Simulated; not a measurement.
# MgCd3O: one candidate of a structure search, part 2 of 4

Aim: relax a trial structure of MgCd3O and see where it ends.

DFT PBE, scalar-relativistic, plane waves, PAW.

### Step 4. Coarse relaxation

Input file input.yaml:

```yaml
crystal:
  lattice:
    - [6.24956605, 0.0, 0.0]
    - [-3.12478302, 5.41228296, 0.0]
    - [0.0, 0.0, 5.34844484]
  atoms:
    - { symbol: Mg, position: [0.0, 0.0, 0.5] }
    - { symbol: Mg, position: [0.0, 0.0, 0.0] }
    - { symbol: Cd, position: [0.84360275, 0.68720549, 0.75] }
    - { symbol: Cd, position: [0.15639725, 0.84360275, 0.25] }
    - { symbol: Cd, position: [0.68720549, 0.84360275, 0.25] }
    - { symbol: Cd, position: [0.31279451, 0.15639725, 0.75] }
    - { symbol: Cd, position: [0.15639725, 0.31279451, 0.25] }
    - { symbol: Cd, position: [0.84360275, 0.15639725, 0.75] }
    - { symbol: O, position: [0.66666667, 0.33333333, 0.25] }
    - { symbol: O, position: [0.33333333, 0.66666667, 0.75] }
basis:
  ecutwfc: 420
kpoints:
  mp_grid: { grid: [3, 3, 4] }
hamiltonian:
  xc: pbe
scf:
  occupations: { method: gaussian, width: 0.1 }
  lower_state_search: "off"
output:
  forces: true
  stress: true
  eigenvalues: true
relax:
  adjacent_minimum: "off"
  f_tol: 0.04
  max_steps: 70
  cell: { stress_tol: 0.4 }
```

Started as:

```bash
> dft run input.yaml --threads 1 --pin off --max-ram 2560MiB --backend cpu --events-out ev --progress --plain --runs-dir out
```

The program printed:

```text
Warning: RAYON_NUM_THREADS=1 ignored (pool sized by the plan → 1); use --threads N
Engine: dft, x86_64-unknown-linux-gnu
Pseudopotentials: kind: paw
Pseudopotential: Mg, paw, valence charge 10, recommended cutoff 420 eV (normal), Mg.paw
Pseudopotential: Cd, paw, valence charge 20, recommended cutoff 420 eV (normal), Cd.paw
Pseudopotential: O, paw, valence charge 6, recommended cutoff 420 eV (normal), O.paw
Functional definition: PBE
  parameter kappa = 0.804
  parameter beta = 0.06672455060314922
  exchange = pbe_x(kappa = kappa, mu = beta*pi^2/3)
  correlation = pbe_c(beta = beta)
Crystal: 10 atoms, lattice volume = 180.908 Å³
Basis set: ecut = 420 eV, 3533 PW (Γ), exchange–correlation on 90×90×72 points (8 copies of the dense FFT grid, shifted against one another)
Bands: 92, of which v1, the nominal top of the filled ones, is band 76 counted from 1 (75 counted from 0)
Symmetry: 24 space group operations
Space group: P63/mmc (ITA 194), of the structure as read, at distance tolerance 5.7e-5 Å
k-points: 9 of 36
Non-local potential: Mg, projectors of the file, l = 0: 3, l = 1: 2, l = 2: 1
Non-local potential: Cd, projectors of the file, l = 0: 3, l = 1: 2, l = 2: 2, l = 3: 1
Non-local potential: O, projectors of the file, l = 0: 2, l = 1: 2, l = 2: 1
PAW form: soft (Blöchl's): semilocal exchange-correlation on the pseudo side does not see the compensation charge
PAW one-centre angular grid: Mg, 110 points (default); XC on 64 Gauss nodes
PAW one-centre angular grid: Cd, 590 points (default); XC on 64 Gauss nodes
PAW one-centre angular grid: O, 110 points (default); XC on 64 Gauss nodes
Initial density: superposition of atomic densities (neutral atoms: chi_scale 0, normalization atom), corrected by the library's trained network
Initial wavefunctions: pseudopotential atomic-orbital guess
Functional: x = pbe(κ = 0.804, μ = 0.2195149727645171), c = pbe(β = 0.06672455060314922)
SCF iter   1: F=—  HF=-54484.670291 eV  |F-HF|=—  |Δ(HF+E_count)|=         —  Δρ=1.37e-2  dr2=6.52e-1  ethr=1.77e-3  ⟨swp⟩=6.2  Hψ=3267  notcnv=0  defer=10
preconditioner: auto → LDOS  [insulator: Δε(μ)=0.199 eV  Ē_g=12.809 eV  σ=0.100 eV  W_gap=0.72  n_scr=70 (ndim 8)  ℏωp=25.9 eV  f_vac=0.023  D(μ)=4.20/eV (n_scr^D=26)  ε∞_Penn≈5.1  β→1.0]
SCF iter   2: F=—  HF=-54484.626974 eV  |F-HF|=—  |Δ(HF+E_count)|=   4.33e-2  Δρ=5.72e-3  dr2=9.10e-2  ethr=4.29e-4  ⟨swp⟩=2.9  Hψ=1402  notcnv=0  defer=73
SCF iter   3: F=—  HF=-54484.610310 eV  |F-HF|=—  |Δ(HF+E_count)|=   1.67e-2  Δρ=2.29e-3  dr2=2.13e-2  ethr=5.99e-5  ⟨swp⟩=2.0  Hψ=1204  notcnv=0  defer=73
SCF iter   4: F=—  HF=-54484.604888 eV  |F-HF|=—  |Δ(HF+E_count)|=   5.42e-3  Δρ=2.41e-4  dr2=2.76e-4  ethr=1.40e-5  ⟨swp⟩=2.0  Hψ=1150  notcnv=0  defer=73
SCF iter   5: F=—  HF=-54484.604879 eV  |F-HF|=—  |Δ(HF+E_count)|=   9.04e-6  Δρ=6.96e-5  dr2=1.13e-5  ethr=1.82e-7  ⟨swp⟩=2.1  Hψ=1093  notcnv=0  defer=73
SCF iter   6: F=—  HF=-54484.604901 eV  |F-HF|=—  |Δ(HF+E_count)|=   2.26e-5  Δρ=2.88e-5  dr2=1.14e-6  ethr=7.40e-9  ⟨swp⟩=2.0  Hψ=1198  notcnv=0  defer=70
SCF iter   7: F=-54484.604901 eV  HF=-54484.604901 eV  |F-HF|=1.11e-8  |Δ(HF+E_count)|=   2.66e-7  Δρ=7.03e-6  dr2=5.97e-8  ethr=6.58e-11  ⟨swp⟩=9.4  Hψ=4289  notcnv=0
SCF 1 converged in 7 iterations: F = -54484.604901 eV  dr2 = 5.97e-8
relax step   1: F+E_penalty+E_count = -54484.60490103 eV  Δ(F+E_penalty+E_count) = +0.000e0 eV  max|allowed force component| = 9.800e0 eV/Å  Δτ_max = 0.0000 Å  P = +39.167 GPa  Ω = 180.908 Å³  (7 SCF iters, dr2 threshold 1.00e-7 eV, accepted)
[... from here on, the SCF cycles and remarks between the steps are left out ...]
relax step   2: F+E_penalty+E_count = -54494.66577797 eV  Δ(F+E_penalty+E_count) = -1.006e1 eV  max|allowed force component| = 4.733e0 eV/Å  Δτ_max = 0.1947 Å  P = +17.890 GPa  Ω = 191.018 Å³  energy of the carried Pulay correction = -1.172e-2 eV  (7 SCF iters, dr2 threshold 1.00e-6 eV, accepted)
relax step   3: F+E_penalty+E_count = -54499.10661025 eV  Δ(F+E_penalty+E_count) = -4.441e0 eV  max|allowed force component| = 1.369e0 eV/Å  Δτ_max = 0.1963 Å  P = +8.948 GPa  Ω = 198.676 Å³  energy of the carried Pulay correction = -2.018e-2 eV  (7 SCF iters, dr2 threshold 1.00e-6 eV, accepted)
relax step   4: F+E_penalty+E_count = -54500.45651085 eV  Δ(F+E_penalty+E_count) = -1.350e0 eV  max|allowed force component| = 2.758e-1 eV/Å  Δτ_max = 0.0760 Å  P = +3.667 GPa  Ω = 211.457 Å³  energy of the carried Pulay correction = -3.357e-2 eV  (7 SCF iters, dr2 threshold 1.00e-6 eV, accepted)
relax step   5: F+E_penalty+E_count = -54500.97802751 eV  Δ(F+E_penalty+E_count) = -5.215e-1 eV  max|allowed force component| = 7.544e-3 eV/Å  Δτ_max = 0.0407 Å  P = +0.061 GPa  Ω = 220.333 Å³  energy of the carried Pulay correction = -4.237e-2 eV  (6 SCF iters, dr2 threshold 1.00e-6 eV, accepted)
relax step   6: F+E_penalty+E_count = -54501.02895389 eV  Δ(F+E_penalty+E_count) = -5.093e-2 eV  max|allowed force component| = 3.136e-1 eV/Å  Δτ_max = 0.0340 Å  P = +0.252 GPa  Ω = 215.721 Å³  energy of the carried Pulay correction = -3.785e-2 eV  (6 SCF iters, dr2 threshold 1.00e-6 eV, accepted)
relax step   7: F+E_penalty+E_count = -54501.04668867 eV  Δ(F+E_penalty+E_count) = -1.773e-2 eV  max|allowed force component| = 1.571e-1 eV/Å  Δτ_max = 0.0316 Å  P = +0.289 GPa  Ω = 215.139 Å³  energy of the carried Pulay correction = -3.727e-2 eV  (6 SCF iters, dr2 threshold 1.00e-6 eV, accepted)
relax step   8: F+E_penalty+E_count = -54501.05315973 eV  Δ(F+E_penalty+E_count) = -6.471e-3 eV  max|allowed force component| = 1.571e-3 eV/Å  Δτ_max = 0.0096 Å  P = -0.051 GPa  Ω = 216.970 Å³  energy of the carried Pulay correction = -3.908e-2 eV  (6 SCF iters, dr2 threshold 1.00e-6 eV, accepted)
relax step   9: F+E_penalty+E_count = -54501.39659774 eV  Δ(F+E_penalty+E_count) = -3.434e-1 eV  max|allowed force component| = 1.889e-3 eV/Å  Δτ_max = 0.0000 Å  P = +2.072 GPa  Ω = 216.970 Å³  stress off target by 3.01e0 GPa  SCF on the basis re-selected at this cell (its energy is not comparable with the rows above)  (6 SCF iters)
relax step  10: F+E_penalty+E_count = -54501.50409330 eV  Δ(F+E_penalty+E_count) = -1.075e-1 eV  max|allowed force component| = 5.609e-4 eV/Å  Δτ_max = 0.0106 Å  P = +0.862 GPa  Ω = 222.640 Å³  energy of the carried Pulay correction = -6.305e-3 eV  (8 SCF iters, dr2 threshold 1.00e-6 eV, accepted)
relax step  11: F+E_penalty+E_count = -54501.51042876 eV  Δ(F+E_penalty+E_count) = -6.335e-3 eV  max|allowed force component| = 1.073e-3 eV/Å  Δτ_max = 0.0070 Å  P = -0.365 GPa  Ω = 229.925 Å³  energy of the carried Pulay correction = -1.560e-2 eV  (8 SCF iters, dr2 threshold 1.00e-6 eV, accepted)
relax step  12: F+E_penalty+E_count = -54501.52887191 eV  Δ(F+E_penalty+E_count) = -1.844e-2 eV  max|allowed force component| = 1.126e-3 eV/Å  Δτ_max = 0.0000 Å  P = -0.347 GPa  Ω = 229.925 Å³  stress off target by 4.48e-1 GPa  SCF on the basis re-selected at this cell (its energy is not comparable with the rows above)  (6 SCF iters)
relax step  13: F+E_penalty+E_count = -54501.53371086 eV  Δ(F+E_penalty+E_count) = -4.839e-3 eV  max|allowed force component| = 5.165e-5 eV/Å  Δτ_max = 0.0006 Å  P = -0.034 GPa  Ω = 227.782 Å³  energy of the carried Pulay correction = +1.827e-3 eV  (7 SCF iters, dr2 threshold 5.02e-7 eV, accepted)
relax step  14: F+E_penalty+E_count = -54501.53197142 eV  Δ(F+E_penalty+E_count) = +1.739e-3 eV  max|allowed force component| = 1.229e-4 eV/Å  Δτ_max = 0.0000 Å  P = -0.033 GPa  Ω = 227.782 Å³  stress off target by 8.48e-2 GPa  SCF on the basis re-selected at this cell (its energy is not comparable with the rows above)  (5 SCF iters)
basis re-selected at this cell: Δ(F+E_penalty+E_count) = +1.739e-3 eV, ΔP = +0.001 GPa vs the last step (what re-selecting the basis moved, of the pressure what is left beyond the Pulay correction that the steps carried, after the strain that the cell walked since its last selection, with what the two solves' SCF thresholds leave and, on support functions, any second-order correction that the steps lacked; it is no measure of the basis error at this ecutwfc). This SCF's stress stands 8.48e-2 GPa from its target on what of the cell is left free (relax.cell.stress_tol is 4.00e-1 GPa) and its largest allowed force component is 1.23e-4 eV/Å (relax.f_tol is 4.00e-2 eV/Å): within both
SCF converged after 5 iterations
Free energy (F): -54501.531971 eV
Harris-Foulkes:  -54501.531971 eV  (|F-HF|=6.84e-10)
Internal energy: -54501.508497 eV  (E = F + TS)
E sigma→0 (E₀):  -54501.520234 eV
Entropy (-TS):   -0.023474 eV (-2.347 meV/atom)
Fermi energy:    8.703790 eV
--- Per-component energies (eV) ---
  E_band       = -3648.560275
  E_kinetic    = 3516.866303
  E_local      = -24998.284449  (includes V_loc(G=0)·N_el)
  E_nonlocal   = 482.057438
  E_hartree    = 11147.151436
  E_xc         = -1261.126582
  E_vxc        = -1585.908832  (∫ρ·V_xc dr)
  E_paw        = -25392.361048  (= ΣΔE_a)
  E_vpaw       = -3357.603094  (= ΣTr[D̂ρ^β])
  E_aug_tail   = 0.004568  (compensation charges beyond the density's cutoff)
  E_ewald      = -17995.816164
  E_smearing   = -0.023474  (= −TS)
  E_closure    = -0.000000  (closes the sum)
  Σ components = -54501.531971   (vs F -54501.531971, Δ=0.00e0)
--- Forces (eV/Å), atoms counted from 1 ---
  atom   1  Mg     0.00000000    -0.00000000     0.00000000
  atom   2  Mg    -0.00000000    -0.00000000    -0.00000000
  atom   3  Cd    -0.00000000    -0.00012286     0.00000000
  atom   4  Cd     0.00010640    -0.00006143     0.00000000
  atom   5  Cd    -0.00010640    -0.00006143     0.00000000
  atom   6  Cd     0.00010640     0.00006143    -0.00000000
  atom   7  Cd     0.00000000     0.00012286    -0.00000000
  atom   8  Cd    -0.00010640     0.00006143    -0.00000000
  atom   9  O      0.00000000     0.00000000     0.00000000
  atom  10  O     -0.00000000    -0.00000000    -0.00000000
  max |Σ_I F_I| component: 1.39e-17 eV/Å
--- Stress (GPa, compression-positive) ---
       -0.007708       0.000000      -0.000000
        0.000000      -0.007708       0.000000
       -0.000000       0.000000      -0.084836
  P = ⅓ Tr σ = -0.0334 GPa (-0.334 kbar)
--- Band table (eV; the first three rows and the last of 9) ---
  k-point 0: bands = ["-93.8671", "-93.8669", "-93.8642", "-93.8642", "-93.8641", "-93.8641", "-67.4733", "-67.4183", "-54.9677", "-54.9666", "-54.9568", "-54.9568", "-54.9566", "-54.9566", "-54.9401", "-54.9378", "-54.9293", "-54.9293", "-54.9289", "-54.9289", "-54.8696", "-54.8673", "-54.8656", "-54.8656", "-54.8645", "-54.8645", "-34.4956", "-34.1718", "-34.1718", "-34.1265", "-34.1265", "-34.1169", "-7.2400", "-7.2185", "-0.5708", "-0.4026", "-0.2482", "-0.2482", "-0.1785", "-0.1692", "-0.1692", "0.0574", "0.1449", "0.1449", "0.1623", "0.1772", "0.1772", "0.2809", "0.2841", "0.3558", "0.3558", "0.3801", "0.3801", "0.4805", "0.4805", "0.4871", "0.4871", "0.5219", "0.5219", "0.5722", "0.5722", "0.5968", "0.6436", "0.7526", "2.2838", "5.2788", "5.2788", "5.7025", "5.7025", "5.8491", "6.4367", "6.5102", "6.9336", "7.6725", "7.6725", "8.9218", "8.9218", "9.0926", "10.6777", "12.4142", "12.4142", "12.5950", "12.5950", "12.6042", "12.6042", "13.4883", "13.8116", "14.5898", "14.5898", "15.1089", "15.1089", "15.5408"]
[... 3 lines left out ...]
--- Relaxed structure (11 steps of the walk, 11 accepted, 3 SCFs on fresh bases) ---
  F+E_penalty+E_count = -54501.53197142 eV   max|allowed force component| = 1.229e-4 eV/Å   (the final SCF, on the basis selected at the relaxed cell)
  cell:  # Å, volume = 227.7823 Å³
    - [7.512076353450483, -3.469920253088377e-9, 9.93141591193215e-34]
    - [-3.756038173720202, 6.505648958991448, -9.266137188641141e-34]
    - [8.499410960744112e-34, -1.8213023487308815e-33, 4.660895251627013]
  atoms:
    - { symbol: Mg, position: [-1.4473759486157693e-18, 7.692384834798033e-19, 0.5] }
    - { symbol: Mg, position: [-1.447375948615769e-18, 7.692384834798032e-19, -3.7689585205207185e-34] }
    - { symbol: Cd, position: [0.7939055000097595, 0.5878110000195186, 0.7500000000000001] }
    - { symbol: Cd, position: [0.20609449999024085, 0.7939055000097596, 0.25] }
    - { symbol: Cd, position: [0.5878110000195188, 0.7939055000097597, 0.25] }
    - { symbol: Cd, position: [0.41218899998048164, 0.20609449999024085, 0.7500000000000001] }
    - { symbol: Cd, position: [0.2060944999902407, 0.4121889999804814, 0.25] }
    - { symbol: Cd, position: [0.7939055000097591, 0.20609449999024068, 0.7500000000000001] }
    - { symbol: O, position: [0.6666666666666667, 0.33333333333333337, 0.25] }
    - { symbol: O, position: [0.33333333333333337, 0.6666666666666667, 0.7500000000000001] }
```

Wall time 4.7 min (1 thread of Intel Xeon at 2.50GHz (Skylake/Cascade Lake), shared host); peak memory 0.59 GiB.

Step by step:

| step | E - E(step 1) (eV/cell) | largest force component (eV/Å) | pressure (GPa) | volume (Å³) |
| --- | --- | --- | --- | --- |
| 1 | 0.0000 | 9.7996 | 39.17 | 180.91 |
| 2 | -10.0609 | 4.7332 | 17.89 | 191.02 |
| 3 | -14.5017 | 1.3685 | 8.95 | 198.68 |
| 4 | -15.8516 | 0.2758 | 3.67 | 211.46 |
| 5 | -16.3731 | 0.0075 | 0.06 | 220.33 |
| 6 | -16.4241 | 0.3136 | 0.25 | 215.72 |
| 7 | -16.4418 | 0.1571 | 0.29 | 215.14 |
| 8 | -16.4483 | 0.0016 | -0.05 | 216.97 |
| 9 | -16.7917 | 0.0019 | 2.07 | 216.97 |
| 10 | -16.8992 | 0.0006 | 0.86 | 222.64 |
| 11 | -16.9055 | 0.0011 | -0.36 | 229.92 |
| 12 | -16.9240 | 0.0011 | -0.35 | 229.92 |
| 13 | -16.9288 | 0.0001 | -0.03 | 227.78 |
| 14 | -16.9271 | 0.0001 | -0.03 | 227.78 |

Step 1 is the start. Steps 9, 12, 14 each repeat the geometry before them on a plane-wave basis chosen anew, so the energy can jump there without any move.

|  | before | after | change |
| --- | --- | --- | --- |
| a (Å) | 6.250 | 7.512 | +20.2 % |
| b (Å) | 6.250 | 7.512 | +20.2 % |
| c (Å) | 5.348 | 4.661 | -12.9 % |
| volume (Å³/atom) | 18.09 | 22.78 | +25.9 % |
| shortest distance (Å) | 2.157 | 2.330 | +8.0 % |
| space group (0.01 Å) | P6_3/mmc | P6_3/mmc | same |

The run keeps the 24 symmetry operations of the start, so it could not have lowered the symmetry.

### Step 5. Spin check on a coarse mesh

Input file input.yaml:

```yaml
crystal:
  lattice:
    - [7.5120763535, 0.0, 0.0]
    - [-3.7560381767, 6.5056489573, 0.0]
    - [0.0, 0.0, 4.6608952516]
  atoms:
    - { symbol: Mg, position: [0.0, 0.0, 0.5] }
    - { symbol: Mg, position: [0.0, 0.0, 0.0] }
    - { symbol: Cd, position: [0.7939055, 0.587811, 0.75] }
    - { symbol: Cd, position: [0.2060945, 0.7939055, 0.25] }
    - { symbol: Cd, position: [0.587811, 0.7939055, 0.25] }
    - { symbol: Cd, position: [0.412189, 0.2060945, 0.75] }
    - { symbol: Cd, position: [0.2060945, 0.412189, 0.25] }
    - { symbol: Cd, position: [0.7939055, 0.2060945, 0.75] }
    - { symbol: O, position: [0.6666666667, 0.3333333333, 0.25], spin: 1.0 }
    - { symbol: O, position: [0.3333333333, 0.6666666667, 0.75], spin: 1.0 }
basis:
  ecutwfc: 420
kpoints:
  mp_grid: { grid: [3, 3, 4] }
hamiltonian:
  xc: pbe
scf:
  occupations: { method: gaussian, width: 0.1 }
  lower_state_search: "off"
output:
  forces: true
  stress: true
  eigenvalues: true
  populations: true
magnetization:
  spin_polarized: true
```

Started as:

```bash
> dft run input.yaml --threads 1 --pin off --max-ram 2560MiB --backend cpu --events-out ev --progress --plain --runs-dir out
```

The program printed (excerpt; [...] marks lines left out):

```text
[...]
SCF converged after 19 iterations
Magnetization: -0.0001 μB (76.0000 up, 76.0000 down)
Absolute magnetization: 0.0001 μB (∫|ρ↑−ρ↓|, with the PAW one-centre terms)
Spin contamination: 0.0000 ħ² per cell (⟨S²⟩ above its minimum at these occupations)
[...]
Free energy (F): -54501.531971 eV
[...]
E sigma→0 (E₀):  -54501.520234 eV
Entropy (-TS):   -0.023474 eV (-2.347 meV/atom)
Fermi energy:    8.703792 eV
[...]
--- Löwdin populations: 10 sites ---
  site symbol       q [e]    m [muB]
     0     Mg      9.2926    -0.0000
     1     Mg      9.2926    -0.0000
     2     Cd     19.4915    -0.0000
     3     Cd     19.4915    -0.0000
     4     Cd     19.4915    -0.0000
     5     Cd     19.4915    -0.0000
     6     Cd     19.4915    -0.0000
     7     Cd     19.4915    -0.0000
     8      O      7.0478     0.0000
     9      O      7.0478     0.0000
  spilling = 0.015594 (of n_electrons = 152.000000)
```

Wall time 96 s (1 thread of Intel Xeon at 2.50GHz (Skylake/Cascade Lake), shared host); peak memory 0.72 GiB.

By site:

| atom | Löwdin electrons |
| --- | --- |
| Mg1 | 9.29 |
| Mg2 | 9.29 |
| Cd3 | 19.49 |
| Cd4 | 19.49 |
| Cd5 | 19.49 |
| Cd6 | 19.49 |
| Cd7 | 19.49 |
| Cd8 | 19.49 |
| O9 | 7.05 |
| O10 | 7.05 |

The Löwdin counts miss 2.37 of the 152 electrons, which the atomic orbitals do not span, so they are no charges.

The same cell is solved with trial moments on O. The largest site moment that stays is 0.00 μB and the cell's total 0.00 μB. The workflow keeps spin only above 0.25 μB on a site, so the next run goes without spin.

(Continued in part 3 of 4.)
